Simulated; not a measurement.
# CdTe (buck sheet): nanoribbons

Aim: for CdTe (buck sheet), find how edge energy and gap follow a ribbon's edge and width. The parent is relaxed first.

Computed with an electronic-structure code (DFT PBE, scalar-relativistic, plane waves, PAW, unless a step's input says otherwise).

## Step 1: The structure to begin with

Symmetry: P3m1, No. 156, trigonal system. Conventional cell: a = 4.479 Å, b = 4.479 Å, c = 18.000 Å, α = 90.00°, β = 90.00°, γ = 120.00°. Around Cd (site symmetry 3m) lie 3 Te at 2.65 Å. Te (site symmetry 3m) has 3 Cd at 2.65 Å as nearest neighbours.

Structure file:

```cif
data_structure
_symmetry_space_group_name_H-M 'P 1'
_symmetry_Int_Tables_number 1
_cell_length_a 4.4788
_cell_length_b 4.4788
_cell_length_c 18.0000
_cell_angle_alpha 90.000
_cell_angle_beta 90.000
_cell_angle_gamma 120.000
_cell_volume 312.70
loop_
_atom_site_label
_atom_site_type_symbol
_atom_site_fract_x
_atom_site_fract_y
_atom_site_fract_z
_atom_site_occupancy
Cd1 Cd 0.33333 0.66667 0.50000 1
Te1 Te 0.66667 0.33333 0.53240 1
```

## Step 2: A first look at the start

input.yaml

```yaml
crystal:
  lattice:
    - [4.478832, 0.0, 0.0]
    - [-2.239416, 3.878783, 0.0]
    - [0.0, 0.0, 18.0]
  atoms:
    - { symbol: Cd, position: [0.33333333, 0.66666667, 0.5] }
    - { symbol: Te, position: [0.66666667, 0.33333333, 0.53239867] }
  periodic: [true, true, false]
basis:
  ecutwfc: 420
kpoints:
  mp_grid: { grid: [6, 6, 1] }
hamiltonian:
  xc: pbe
scf:
  occupations: { method: gaussian, width: 0.1 }
output:
  forces: true
  stress: true
  eigenvalues: true
```

On the command line:

```bash
dft run input.yaml --threads 4 --pin off --max-ram 11264MiB --backend cpu --events-out ev --progress --plain --runs-dir out
```

Log, shortened:

```text
Warning: crystal.periodic: the lattice vector that does not repeat stood 0.000° off the slab's normal, 18.000 Å along it as the deck builds it. The run solves the slab on a vector along the normal, 24.966 Å long, with every atom where it was (on the deck's vector they left 17.42 Å outside [...]
Warning: RAYON_NUM_THREADS=4 ignored (pool sized by the plan → 4); use --threads N
[...]
Pseudopotentials: kind: paw
Pseudopotential: Cd, paw, valence charge 20, recommended cutoff 420 eV (normal), Cd.paw
Pseudopotential: Te, paw, valence charge 16, recommended cutoff 420 eV (normal), Te.paw
Functional definition: PBE
[...]
Crystal: 2 atoms, lattice volume = 433.726 Å³
Basis set: ecut = 420 eV, 8513 PW (Γ), exchange–correlation on 60×60×360 points (8 copies of the dense FFT grid, shifted against one another)
[...]
k-points: 7 of 36 (time reversal used)
[...]
SCF iter   1: F=—  HF=-15234.684360 eV  |F-HF|=—  |Δ(HF+E_count)|=         —  Δρ=8.19e-4  dr2=6.53e-3  ethr=1.77e-3  ⟨swp⟩=11.9  Hψ=1071  notcnv=0
[...]
SCF iter   7: F=-15234.686233 eV  HF=-15234.686233 eV  |F-HF|=8.80e-8  |Δ(HF+E_count)|=   3.71e-7  Δρ=2.75e-6  dr2=2.64e-8  ethr=2.78e-10  ⟨swp⟩=17.9  Hψ=939  notcnv=0
[...]
SCF converged after 7 iterations
Free energy (F): -15234.686233 eV
[...]
E sigma→0 (E₀):  -15234.686233 eV
Fermi energy:    -4.238713 eV
[...]
--- Forces (eV/Å), atoms counted from 1 ---
  atom   1  Cd     0.00000000     0.00000000    -0.31763889
  atom   2  Te     0.00000000    -0.00000000     0.31763573
[...]
--- 2D stress c σ (N/m, compression-positive) ---
        3.127141       0.000000       0.000000
        0.000000       3.127141       0.000000
        0.000000       0.000000       0.000000
  P = ½ c Tr σ = 3.1271 N/m
--- Band table (eV; the first three rows and the last of 7) ---
[... band rows left out ...]
[...]
  ° read free of the cell's end (the report's vacuum.weakly_bound_levels)
```

Run time: 2.7 s. Hardware: 4 threads of AMD EPYC 7R43 (Zen 3), shared host; peak memory 0.66 GiB.

The probe gives largest force 0.32 eV/Å, gap on this mesh 1.63 eV.

## Step 3: Full relaxation

input.yaml: that of step 2 with these lines changed.

```diff
@@ -16,3 +16,3 @@
 scf:
-  occupations: { method: gaussian, width: 0.1 }
+  occupations: { method: gaussian, width: 0.02 }
 output:
@@ -21 +21,10 @@
   eigenvalues: true
+  write_density: true
+  write_potential: true
+  elf: true
+  volumetric_format: npy
+relax:
+  adjacent_minimum: "off"
+  f_tol: 0.005
+  max_steps: 80
+  cell: { stress_2d_tol: 0.02 }
```

On the command line:

```bash
dft run input.yaml --threads 4 --pin off --max-ram 11264MiB --backend cpu --events-out ev --progress --plain --runs-dir out
```

Log:

```text
Warning: crystal.periodic: the lattice vector that does not repeat stood 0.000° off the slab's normal, 18.000 Å along it as the deck builds it. The run solves the slab on a vector along the normal, 24.966 Å long, with every atom where it was (on the deck's vector they left 17.42 Å outside them, and the widest stretch free of ions among them is 0.58 Å). A fractional position that the run reports is one of the run's cell, which starts as this one, and not of the deck's: it goes into a deck with that cell's vectors. The slab on that cell runs as it stands in a deck that lists each atom with its symbol and moment, types crystal.periodic and leaves out crystal.checkpoint, crystal.saddle_side, crystal.structure_sha256, crystal.space_group, crystal.setting, crystal.reduce_to_primitive, crystal.supercell, crystal.defects and each atom's wyckoff. Where those keys changed the vectors of the plane, lay the indices of each lattice_plane and lattice_line anew on these rows. Along the normal they count this vector already. An outside_sphere can name other atoms there (type this run's as sites). In the order of the run's atom list the slab is: crystal.lattice: [[4.478832, 0.0, 0.0], [-2.239416, 3.878783, 0.0], [0.0, -0.0, 24.96635212]]; position: [0.33333333, 0.66666667, 0.36048518248648337]; position: [0.6666666700000001, 0.33333333, 0.38384366342102205];
Warning: RAYON_NUM_THREADS=4 ignored (pool sized by the plan → 4); use --threads N
crystal.periodic: the lattice vector that does not repeat stood 0.000° off the slab's normal, 18.000 Å along it as the deck builds it. The run solves the slab on a vector along the normal, 24.966 Å long, with every atom where it was (on the deck's vector they left 17.42 Å outside them, and the widest stretch free of ions among them is 0.58 Å). A fractional position that the run reports is one of the run's cell, which starts as this one, and not of the deck's: it goes into a deck with that cell's vectors. The slab on that cell runs as it stands in a deck that lists each atom with its symbol and moment, types crystal.periodic and leaves out crystal.checkpoint, crystal.saddle_side, crystal.structure_sha256, crystal.space_group, crystal.setting, crystal.reduce_to_primitive, crystal.supercell, crystal.defects and each atom's wyckoff. Where those keys changed the vectors of the plane, lay the indices of each lattice_plane and lattice_line anew on these rows. Along the normal they count this vector already. An outside_sphere can name other atoms there (type this run's as sites). In the order of the run's atom list the slab is: crystal.lattice: [[4.478832, 0.0, 0.0], [-2.239416, 3.878783, 0.0], [0.0, -0.0, 24.96635212]]; position: [0.33333333, 0.66666667, 0.36048518248648337]; position: [0.6666666700000001, 0.33333333, 0.38384366342102205];
Engine: dft, x86_64-unknown-linux-gnu
Pseudopotentials: kind: paw
Pseudopotential: Cd, paw, valence charge 20, recommended cutoff 420 eV (normal), Cd.paw
Pseudopotential: Te, paw, valence charge 16, recommended cutoff 420 eV (normal), Te.paw
Functional definition: PBE
  parameter kappa = 0.804
  parameter beta = 0.06672455060314922
  exchange = pbe_x(kappa = kappa, mu = beta*pi^2/3)
  correlation = pbe_c(beta = beta)
Crystal: 2 atoms, lattice volume = 433.726 Å³
Basis set: ecut = 420 eV, 8513 PW (Γ), exchange–correlation on 60×60×360 points (8 copies of the dense FFT grid, shifted against one another)
Bands: 22, of which v1, the nominal top of the filled ones, is band 18 counted from 1 (17 counted from 0)
Symmetry: 6 space group operations
Space group: P3m1 (ITA 156), of the structure as read, at distance tolerance 7.6e-5 Å
k-points: 7 of 36 (time reversal used)
Non-local potential: Cd, projectors of the file, l = 0: 3, l = 1: 2, l = 2: 2, l = 3: 1
Non-local potential: Te, projectors of the file, l = 0: 2, l = 1: 2, l = 2: 2, l = 3: 2
PAW form: soft (Blöchl's): semilocal exchange-correlation on the pseudo side does not see the compensation charge
PAW one-centre angular grid: Cd, 590 points (default); XC on 64 Gauss nodes
PAW one-centre angular grid: Te, 590 points (default); XC on 64 Gauss nodes
Initial density: superposition of atomic densities (neutral atoms: chi_scale 0, normalization atom), corrected by the library's trained network
Initial wavefunctions: pseudopotential atomic-orbital guess
Functional: x = pbe(κ = 0.804, μ = 0.2195149727645171), c = pbe(β = 0.06672455060314922)
SCF iter   1: F=—  HF=-15234.689034 eV  |F-HF|=—  |Δ(HF+E_count)|=         —  Δρ=7.76e-4  dr2=6.46e-3  ethr=1.77e-3  ⟨swp⟩=14.9  Hψ=1192  notcnv=0
preconditioner: auto → Resta (q_TF=auto, 1.802 Å⁻¹)  ε∞=1.5  [insulator: Δε(μ)=1.602 eV  Ē_g=10.885 eV  σ=0.020 eV  W_gap=1.00  n_scr=56 (ndim 8)  ℏωp=7.6 eV  f_vac=0.811  D(μ)=0.00/eV (n_scr^D=0)  ε∞_Penn≈1.5  vacuum switching on, ρ_ref=8.6e-3 e/Å³]
SCF iter   2: F=—  HF=-15234.685926 eV  |F-HF|=—  |Δ(HF+E_count)|=   3.11e-3  Δρ=3.40e-4  dr2=9.41e-4  ethr=1.79e-5  ⟨swp⟩=4.7  Hψ=504  notcnv=0
SCF iter   3: F=—  HF=-15234.686044 eV  |F-HF|=—  |Δ(HF+E_count)|=   1.18e-4  Δρ=1.61e-4  dr2=3.13e-4  ethr=2.61e-6  ⟨swp⟩=3.4  Hψ=299  notcnv=0
SCF iter   4: F=—  HF=-15234.686155 eV  |F-HF|=—  |Δ(HF+E_count)|=   1.11e-4  Δρ=6.44e-5  dr2=4.03e-5  ethr=8.71e-7  ⟨swp⟩=3.9  Hψ=264  notcnv=0
SCF iter   5: F=—  HF=-15234.686229 eV  |F-HF|=—  |Δ(HF+E_count)|=   7.44e-5  Δρ=2.58e-5  dr2=2.95e-6  ethr=1.12e-7  ⟨swp⟩=3.6  Hψ=283  notcnv=0
SCF iter   6: F=—  HF=-15234.686232 eV  |F-HF|=—  |Δ(HF+E_count)|=   3.02e-6  Δρ=7.24e-6  dr2=1.95e-7  ethr=8.19e-9  ⟨swp⟩=3.3  Hψ=304  notcnv=0
iter 7 did not close the SCF: its close was put off until two iterations running show no level that it waits for move by more than its bar (scf_convergence_deferred on its scf_iter line)
SCF iter   7: F=-15234.686233 eV  HF=-15234.686233 eV  |F-HF|=3.51e-8  |Δ(HF+E_count)|=   3.50e-7  Δρ=1.89e-6  dr2=1.88e-8  ethr=2.78e-10  ⟨swp⟩=19.6  Hψ=1484  notcnv=0
SCF iter   8: F=-15234.686233 eV  HF=-15234.686233 eV  |F-HF|=8.33e-9  |Δ(HF+E_count)|=   3.52e-8  Δρ=5.31e-7  dr2=1.28e-9  ethr=5.22e-11  ⟨swp⟩=10.1  Hψ=1087  notcnv=0
SCF 1 converged in 8 iterations: F = -15234.686233 eV  dr2 = 1.28e-9
relax step   1: F+E_penalty+E_count = -15234.68623282 eV  Δ(F+E_penalty+E_count) = +0.000e0 eV  max|allowed force component| = 3.176e-1 eV/Å  Δτ_max = 0.0000 Å  P = +3.127 N/m  Ω = 433.726 Å³  fix = [c, alpha, beta]  reactions: c +0.000 N/m  (8 SCF iters, dr2 threshold 1.00e-7 eV, accepted)
[... 14 lines left out ...]
relax step   2: F+E_penalty+E_count = -15234.81899345 eV  Δ(F+E_penalty+E_count) = -1.328e-1 eV  max|allowed force component| = 1.791e-1 eV/Å  Δτ_max = 0.0642 Å  P = +0.222 N/m  Ω = 466.343 Å³  energy of the carried Pulay correction = -1.104e-3 eV  fix = [c, alpha, beta]  reactions: c +0.000 N/m  (7 SCF iters, dr2 threshold 2.00e-7 eV, accepted)
[... 14 lines left out ...]
relax step   3: F+E_penalty+E_count = -15234.83674073 eV  Δ(F+E_penalty+E_count) = -1.775e-2 eV  max|allowed force component| = 5.725e-2 eV/Å  Δτ_max = 0.0624 Å  P = +0.129 N/m  Ω = 474.610 Å³  energy of the carried Pulay correction = -1.365e-3 eV  fix = [c, alpha, beta]  reactions: c +0.000 N/m  (7 SCF iters, dr2 threshold 2.00e-7 eV, accepted)
[... 13 lines left out ...]
relax step   4: F+E_penalty+E_count = -15234.83991932 eV  Δ(F+E_penalty+E_count) = -3.179e-3 eV  max|allowed force component| = 1.592e-2 eV/Å  Δτ_max = 0.0349 Å  P = -0.011 N/m  Ω = 480.419 Å³  energy of the carried Pulay correction = -1.545e-3 eV  fix = [c, alpha, beta]  reactions: c -0.000 N/m  (7 SCF iters, dr2 threshold 2.00e-7 eV, accepted)
[... 10 lines left out ...]
relax step   5: F+E_penalty+E_count = -15234.84004141 eV  Δ(F+E_penalty+E_count) = -1.221e-4 eV  max|allowed force component| = 4.559e-3 eV/Å  Δτ_max = 0.0083 Å  P = -0.014 N/m  Ω = 481.171 Å³  energy of the carried Pulay correction = -1.568e-3 eV  fix = [c, alpha, beta]  reactions: c -0.000 N/m  (6 SCF iters, dr2 threshold 1.58e-8 eV, accepted)
[... 14 lines left out ...]
relax step   6: F+E_penalty+E_count = -15234.84131088 eV  Δ(F+E_penalty+E_count) = -1.269e-3 eV  max|allowed force component| = 4.518e-3 eV/Å  Δτ_max = 0.0000 Å  P = -0.019 N/m  Ω = 481.171 Å³  fix = [c, alpha, beta]  reactions: c -0.000 N/m  stress off target by 1.87e-2 N/m on what of the cell is left free  SCF on the basis re-selected at this cell (its energy is not comparable with the rows above)  (9 SCF iters)
basis re-selected at this cell: Δ(F+E_penalty+E_count) = -1.269e-3 eV, ΔP = -0.004 N/m vs the last step (what re-selecting the basis moved, of the pressure what is left beyond the Pulay correction that the steps carried, after the strain that the cell walked since its last selection, with what the two solves' SCF thresholds leave and, on support functions, any second-order correction that the steps lacked; it is no measure of the basis error at this ecutwfc). The dense FFT grid was sized anew with the basis: this SCF ran on 32×32×180 points, the steps before it on 30×30×180, so part of this shift can come from that change (see relax.cell in the input reference). This SCF's stress stands 1.87e-2 N/m from its target on what of the cell is left free (relax.cell.stress_2d_tol is 2.00e-2 N/m) and its largest allowed force component is 4.52e-3 eV/Å (relax.f_tol is 5.00e-3 eV/Å): within both
WARN: The output density's exchange-correlation potential varies sharply where the density is thin. Do not read a vacuum level from v_tot or v_xc, or from such a field of the output density. On a cell that repeats whose density bears no net charge and no dipole along the vacuum's axis use v_es (v_loc + v_h of the components); under efield.dipole_correction with no amplitude use v_es + v_field, which holds any external_charges[].barrier, or the levels of the report's work_function block, which leave it out; under a non-zero efield.amplitude the vacuum is tilted and has no level; on a cell that repeats and bears such a dipole with no correction it is tilted too, and efield.dipole_correction with no amplitude gives each side of its ramp a level where efield: is served; in a cell that repeats whose density bears a net charge (total_charge, or a fill off its count) it is curved and has none; of a slab under crystal.periodic whose density bears no net charge use v_es, which has a level on each side, short of where the two are joined; of another it falls or rises all the way out and has none; of a slab beside external_charges read slab_vacuum_level instead, which it has where they leave it neutral. The grid or the basis barely resolves most such structure, and the values can differ between equally converged runs; as a rule a tighter scf.convergence.dr2_threshold does not remove it. Where the density itself ripples (under the LDA too) a higher basis.ecutwfc lessens it. The files hold the spikes' plane waves up to the density's cutoff. Files: v_tot_of_output_density and the like, and their columns of v_z.tsv (output.write_potential); v_xc_of_output_density and the like, and their columns of v_comp_z.tsv (output.write_potential_components). Measured: with its Gaussian average of σ = 0.25 Å subtracted twice, the exchange-correlation potential is over 0.1 eV at 2 of the grid points where the equally averaged density (valence and model cores) is under 1e-3 e/Å³, and 0.147 eV at the most among them, at an averaged density of 9.4e-4 e/Å³. The input density's (outcome.potential() and, of a run that writes arrays, v_tot and v_xc) is over 0.1 eV, so measured, at 2 points of its own thin density, 0.149 eV at the most. See output.write_potential in the manual, Limitations
SCF converged after 9 iterations
Free energy (F): -15234.841311 eV
Harris-Foulkes:  -15234.841311 eV  (|F-HF|=1.93e-10)
Internal energy: -15234.841311 eV  (E = F + TS)
E sigma→0 (E₀):  -15234.841311 eV
Fermi energy:    -4.839858 eV
--- Per-component energies (eV) ---
  E_band       = -1237.162446
  E_kinetic    = 684.243041
  E_local      = -39067.515667  (includes V_loc(G=0)·N_el)
  E_nonlocal   = -276.933373
  E_hartree    = 19334.042089
  E_xc         = -299.914460
  E_vxc        = -324.170977  (∫ρ·V_xc dr)
  E_paw        = -8745.976168  (= ΣΔE_a)
  E_vpaw       = -920.869376  (= ΣTr[D̂ρ^β])
  E_aug_tail   = -0.000172  (compensation charges beyond the density's cutoff)
  E_ewald      = 13137.213400
  E_smearing   = -0.000000  (= −TS)
  E_closure    = 0.000000  (closes the sum)
  Σ components = -15234.841311   (vs F -15234.841311, Δ=0.00e0)
--- Forces (eV/Å), atoms counted from 1 ---
  atom   1  Cd     0.00000000    -0.00000000     0.00451830
  atom   2  Te     0.00000000     0.00000000    -0.00451834
  max |Σ_I F_I| component: 4.01e-8 eV/Å
--- 2D stress c σ (N/m, compression-positive) ---
       -0.018664       0.000000       0.000000
        0.000000      -0.018664       0.000000
        0.000000       0.000000      -0.000000
  P = ½ c Tr σ = -0.0187 N/m
--- Band table (eV; the first three rows and the last of 7) ---
  k-point 0: bands = ["-107.2808", "-68.3895", "-68.3187", "-68.3187", "-40.9359", "-40.9359", "-40.8247", "-40.8247", "-40.7959", "-15.7153", "-13.4047", "-13.4047", "-13.1517", "-13.1517", "-12.9813", "-6.6877", "-5.4461", "-5.4461", "-4.2339", "-1.2601 (-1.2605°)", "-0.1101", "-0.0604"]
  k-point 1: bands = ["-107.2808", "-68.3895", "-68.3188", "-68.3187", "-40.9360", "-40.9359", "-40.8247", "-40.8247", "-40.7958", "-15.6469", "-13.3756", "-13.3724", "-13.1629", "-13.1522", "-12.9439", "-7.0698", "-6.2527", "-5.7571", "-3.1192", "-1.1598 (-1.1600°)", "-0.3572", "0.1262"]
  k-point 2: bands = ["-107.2808", "-68.3895", "-68.3188", "-68.3187", "-40.9363", "-40.9358", "-40.8248", "-40.8247", "-40.7957", "-15.5119", "-13.3170", "-13.2927", "-13.1807", "-13.1514", "-12.8299", "-8.4321", "-6.2717", "-5.9601", "-2.7517", "-1.5024", "0.1327", "0.7937"]
  k-point 6: bands = ["-107.2808", "-68.3895", "-68.3188", "-68.3188", "-40.9361", "-40.9361", "-40.8248", "-40.8248", "-40.7956", "-15.4146", "-13.2723", "-13.2510", "-13.1846", "-13.1639", "-12.6453", "-8.9664", "-7.4810", "-5.5527", "-2.3208", "-0.1214", "0.3488", "1.1877"]
  ° read free of the cell's end (the report's vacuum.weakly_bound_levels)
--- Relaxed structure (5 steps of the walk, 5 accepted, 1 SCFs on fresh bases) ---
  F+E_penalty+E_count = -15234.84131088 eV   max|allowed force component| = 4.518e-3 eV/Å   (the final SCF, on the basis selected at the relaxed cell)
  cell:  # Å, volume = 481.1713 Å³
    - [4.717446668160769, -1.5194004542844762e-34, 9.518753840456022e-80]
    - [-2.3587233340803846, 4.085428655625485, 4.902514830635821e-80]
    - [5.306038235264854e-79, 6.219018017636411e-79, 24.96635212]
  atoms:
    - { symbol: Cd, position: [0.3333333333333334, 0.6666666666666667, 0.3621441037735307] }
    - { symbol: Te, position: [0.6666666666666667, 0.33333333333333337, 0.38218474213397474] }
```

It took 21 s on 4 threads of AMD EPYC 7R43 (Zen 3), shared host; peak memory 0.79 GiB.

The steps of the relaxation:

| step | E - E(step 1) (eV/cell) | largest force component (eV/Å) | pressure (GPa) | volume (Å³) |
| --- | --- | --- | --- | --- |
| 1 | 0.0000 | 0.3176 | n/a | 433.73 |
| 2 | -0.1328 | 0.1791 | n/a | 466.34 |
| 3 | -0.1505 | 0.0573 | n/a | 474.61 |
| 4 | -0.1537 | 0.0159 | n/a | 480.42 |
| 5 | -0.1538 | 0.0046 | n/a | 481.17 |
| 6 | -0.1551 | 0.0045 | n/a | 481.17 |

Step 1 is the start. Step 6 repeats the geometry before it on a plane-wave basis chosen anew for that cell, so its energy need not be comparable with the rows above.

|  | before | after | change |
| --- | --- | --- | --- |
| a (Å) | 4.479 | 4.717 | +5.3 % |
| b (Å) | 4.479 | 4.717 | +5.3 % |
| shortest distance (Å) | 2.651 | 2.769 | +4.5 % |
| space group (0.01 Å) | P3m1 | P3m1 | same |

Forces and stress were held to the start's 6 operations: a distortion of lower symmetry was not tested.

Density in a lattice plane of the grid's cell (edges 4.72 and 24.97 Å, at 0.333 of the third edge), which holds Te.

Ten even steps from '0' (0.00 e/Å³) to '9' (8.00 e/Å³):
```
000000
000000
000000
000000
000000
000000
000000
000000
000000
000000
000000
000090
000010
000000
000000
000000
000000
000000
000000
000000
```
Columns run along the first of these edges and rows up along the second, over one cell in 6 and 20 even steps from the bottom left corner. Atoms in the plane (fractional): Te at (0.67, 0.38).

ELF in the same plane.

Ten even steps from ' ' (0.00) to '@' (0.83):
```
            
            
            
            
            
            
            
            
            
      ..::..
::  ::%%@@%%
++..++**  **
==::==##++##
..  ..++**++
            
            
            
            
            
            
```
Columns run along the first of these edges and rows up along the second, over one cell in 6 and 20 even steps from the bottom left corner. Atoms in the plane (fractional): Te at (0.67, 0.38).

Both are smooth fields of the valence electrons: close to the nuclei they are not physical.

Outside the cores ELF peaks at 0.85 beside Te, off the lines to its neighbours, 1.4 Å from Te.

(Continued in part 2 of 3.)
